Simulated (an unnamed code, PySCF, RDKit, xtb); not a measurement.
# C4H8Be: a search for the lowest isomer, part 3 of 3

Task: start from the formula C4H8Be, draw up candidate structures, narrow them down in stages, and characterise the one that lies lowest at 200 K.

xtb, the unnamed code and PySCF; isolated molecules. Earlier steps stand in the parts before.

**16. NMR shieldings (GIAO PBE0/pcSseg-1)**

An in-house driver calls PySCF's response routines at GIAO PBE0/pcSseg-1; it has no typed input.

The program printed:

```text
coarse grid: 10368 points
cycle   1  E = -171.6258439457  dE =  2.538e-01  |g| = 4.365e-01  |ddm| = 3.039e+00
cycle   2  E = -171.6093969001  dE =  1.645e-02  |g| = 5.029e-01  |ddm| = 8.710e-01
cycle   3  E = -171.6782761086  dE = -6.888e-02  |g| = 7.404e-02  |ddm| = 5.255e-01
cycle   4  E = -171.6794505311  dE = -1.174e-03  |g| = 3.399e-02  |ddm| = 8.914e-02
cycle   5  E = -171.6797539544  dE = -3.034e-04  |g| = 5.937e-03  |ddm| = 3.447e-02
cycle   6  E = -171.6797628288  dE = -8.874e-06  |g| = 1.613e-03  |ddm| = 6.803e-03
final grid: 98840 points
cycle   7  E = -171.7006222262  dE = -2.564e-05  |g| = 7.529e-03  |ddm| = 2.461e-02
cycle   8  E = -171.7006141336  dE =  8.093e-06  |g| = 9.290e-03  |ddm| = 1.611e-02
cycle   9  E = -171.7006378719  dE = -2.374e-05  |g| = 1.262e-03  |ddm| = 9.285e-03
cycle  10  E = -171.7006382636  dE = -3.917e-07  |g| = 1.984e-04  |ddm| = 1.147e-03
cycle  11  E = -171.7006382728  dE = -9.184e-09  |g| = 7.092e-05  |ddm| = 2.306e-04
cycle  12  E = -171.7006382741  dE = -1.250e-09  |g| = 1.186e-05  |ddm| = 6.968e-05
cycle  13  E = -171.7006382741  dE = -3.411e-11  |g| = 1.165e-06  |ddm| = 1.175e-05
converged SCF energy = -171.7006382741

GIAO shielding tensors (ppm)
atom      isotropic    diamagn.    paramagn.     s11        s22        s33       span
  0 C       46.341     255.525    -209.184    -58.436     55.898    141.562    199.998
  1 C        8.795     257.668    -248.874   -131.356      3.511    154.230    285.586
  2 C      153.355     250.373     -97.017    133.313    141.165    185.589     52.276
  3 C      153.467     245.964     -92.497    131.376    143.221    185.805     54.428
  4 Be      81.869     146.627     -64.758     46.008     55.476    144.123     98.115
  5 H       27.714      28.975      -1.260     25.562     26.292     31.289      5.727
  6 H       25.755      31.493      -5.738     21.961     26.223     29.080      7.119
  7 H       29.355      30.296      -0.941     26.334     27.953     33.779      7.445
  8 H       29.355      30.941      -1.587     26.335     27.950     33.780      7.444
  9 H       29.590      32.417      -2.828     26.508     28.438     33.823      7.314
 10 H       29.643      29.022       0.621     26.193     28.559     34.175      7.982
 11 H       29.458      28.531       0.927     26.307     28.084     33.984      7.676
 12 H       29.458      27.910       1.548     26.309     28.081     33.984      7.675
```

Isotropic shieldings, averaged over atoms that the bond graph makes equivalent (absolute, not shifts):

| atoms | shielding (ppm) |
| --- | --- |
| C1 | 46.3 |
| C2 | 8.8 |
| C3, C4 | 153.4 |
| Be5 | 81.9 |
| H6 | 27.71 |
| H7 | 25.76 |
| H8, H9, H10, H11, H12, H13 | 29.48 |

**17. The cation at the same geometry (PBE0/def2-TZVPD)**

Contents of input.yaml:

```yaml
crystal:
  periodic: [false, false, false]
  atoms:
    - {symbol: C, position_ang: [0.482702, -1.237860, -0.808306]}
    - {symbol: C, position_ang: [0.965944, -0.055849, -0.358836]}
    - {symbol: C, position_ang: [0.068686, 1.091780, 0.048285]}
    - {symbol: C, position_ang: [2.441778, 0.237251, -0.218414]}
    - {symbol: Be, position_ang: [-1.126970, -1.611016, -0.981527]}
    - {symbol: H, position_ang: [-2.415423, -1.919243, -1.123814]}
    - {symbol: H, position_ang: [1.255511, -1.972120, -1.064537]}
    - {symbol: H, position_ang: [0.276990, 1.987978, -0.552773]}
    - {symbol: H, position_ang: [0.241111, 1.374965, 1.096097]}
    - {symbol: H, position_ang: [-0.995456, 0.852889, -0.063686]}
    - {symbol: H, position_ang: [3.057139, -0.614914, -0.521174]}
    - {symbol: H, position_ang: [2.694719, 0.494227, 0.820171]}
    - {symbol: H, position_ang: [2.730090, 1.105387, -0.828245]}
basis:
  gaussian:
    orbitals: def2-TZVPD
total_charge: 1
magnetization:
  spin_polarized: true
  initial_magnetization: 1
hamiltonian:
  xc: {name: PBE0}
```

Command:

```console
$ dft run input.yaml --threads 2 --pin off --max-ram 4350MiB --events-out events.jsonl --progress --plain --runs-dir runs
```

The program printed (excerpt; [...] marks lines left out):

```text
Warning: RAYON_NUM_THREADS=2 ignored (pool sized by the plan → 2); use --threads N
[... 2 set-up lines as earlier in the session ...]
[...]
1261 factors; their error is unknown
[...]
mean field -4665.31789899 eV, -171.4472705220 hartree, gradient 3.6e-5 eV, S^2 0.752646; 2 other end points of the search recorded, 0 dependent functions left out
reference -4665.31793973 eV, -171.4472720188 hartree; 18, 17 occupied and 224, 225 virtual orbitals, 1261 factors
Total energy: -4665.31793973 eV, -171.4472720188 hartree
```

Run time: 12 s. Hardware: 2 threads of Arm Neoverse V2, shared host; peak memory 0.71 GiB.

Difference from the parent: 9.15 eV.

**18. The anion at the same geometry (PBE0/def2-TZVPD)**

input.yaml, as its differences from that of step 17:

```diff
@@ -19,3 +19,3 @@
     orbitals: def2-TZVPD
-total_charge: 1
+total_charge: -1
 magnetization:
@@ -25 +25,3 @@
   xc: {name: PBE0}
+scf:
+  lower_state_search: off
```

Command:

```console
$ dft run input.yaml --threads 2 --pin off --max-ram 4350MiB --events-out events.jsonl --progress --plain --runs-dir runs
```

The program printed (excerpt; [...] marks lines left out):

```text
Warning: RAYON_NUM_THREADS=2 ignored (pool sized by the plan → 2); use --threads N
[... 2 set-up lines as earlier in the session ...]
[...]
1261 factors; their error is unknown
[...]
mean field -4674.01714206 eV, -171.7669618079 hartree, gradient 9.1e-6 eV, S^2 0.759272; 0 other end points of the search recorded, 0 dependent functions left out
reference -4674.01719237 eV, -171.7669636568 hartree; 19, 18 occupied and 223, 224 virtual orbitals, 1261 factors
Total energy: -4674.01719237 eV, -171.7669636568 hartree
Checks for a lower state left out: stability, starts, cluster_reference, orbital_swaps, neighbouring_geometries, increment
```

Run time: 6.9 s. Hardware: 2 threads of Arm Neoverse V2, shared host; peak memory 0.67 GiB.

Parent less the species with the added electron: -0.45 eV. The extra electron isn't bound at this geometry, so the number measures the basis, not the molecule.

**19. The triplet at the same geometry (PBE0/def2-TZVPD)**

input.yaml, as its differences from that of step 18:

```diff
@@ -19,9 +19,6 @@
     orbitals: def2-TZVPD
-total_charge: -1
 magnetization:
   spin_polarized: true
-  initial_magnetization: 1
+  initial_magnetization: 2
 hamiltonian:
   xc: {name: PBE0}
-scf:
-  lower_state_search: off
```

Command:

```console
$ dft run input.yaml --threads 2 --pin off --max-ram 4350MiB --events-out events.jsonl --progress --plain --runs-dir runs
```

The program printed (excerpt; [...] marks lines left out):

```text
Warning: RAYON_NUM_THREADS=2 ignored (pool sized by the plan → 2); use --threads N
[... 2 set-up lines as earlier in the session ...]
[...]
1261 factors; their error is unknown
[...]
mean field -4670.82434309 eV, -171.6496286100 hartree, gradient 3.7e-5 eV, S^2 2.007790; 0 other end points of the search recorded, 0 dependent functions left out
reference -4670.82439974 eV, -171.6496306919 hartree; 19, 17 occupied and 223, 225 virtual orbitals, 1261 factors
Total energy: -4670.82439974 eV, -171.6496306919 hartree
```

Run time: 11 s. Hardware: 2 threads of Arm Neoverse V2, shared host; peak memory 0.72 GiB.

It lies 3.64 eV above the singlet.

**20. What came out**

What follows sums up all 3 parts.

| quantity | value |
| --- | --- |
| lowest structure found | [BeH][CH]=C(C)C, singlet, Cs |
| next finalist | [BeH][CH][CH][CH2][CH3] ‡, singlet, 3.5 kcal/mol higher in G |
| share at equilibrium, among the finalists | 100.0 % |
| funnel | 145 starts, 80 minima at GFN2-xTB, 20 screening runs, 6 relaxed, 4 ranked |
| harmonic wavenumbers, lowest and highest (B3LYP/6-31G*) | 145 and 3131 cm⁻¹ |
| rotational constants, same geometry | 0.2847, 0.1326, 0.09361 cm⁻¹ |
| dipole moment (PBE0/def2-TZVPD) | 1.56 D |
| HOMO energy (PBE0/def2-TZVPD) | -7.15 eV |
| LUMO energy (PBE0/def2-TZVPD) | -0.91 eV |
| HOMO–LUMO gap (PBE0/def2-TZVPD) | 6.23 eV |
| lowest excitation (TD-PBE0/def2-SVPD) | 5.54 eV (f = 0.000) |
| strongest of the states computed, same level | 5.55 eV (f = 0.289) |
| lowest triplet excitation, same level, Tamm-Dancoff | 3.70 eV |
| vertical ionisation energy | 9.15 eV |
| vertical electron affinity | -0.45 eV (unbound: the value depends on the basis) |
| vertical triplet less singlet | +3.64 eV |

In words: `[BeH][CH]=C(C)C` comes out lowest. Among the finalists first place is clear (3.5 kcal/mol); structures outside the list aren't covered. HF/STO-3G, r2SCAN-D4/def2-SVP, B3LYP/6-31G*, HF/def2-SVP and MP2/def2-SVP already put its bonding pattern lowest among the structures in one piece; GFN2-xTB favours the singlet [CH3][C]12[CH2][BeH]1[CH2]2 ‡ (c595b, not a finalist). 6 minima inside the window were never screened. The search is not exhaustive (a finite list of starts, one conformer a finalist), so a lower isomer can't be ruled out. Patterns outside the rules of the enumeration were met only by chance.

‡ marks the bonded skeleton alone, with all bonds drawn single: no Lewis structure was assigned that passes a check against the bond lengths.
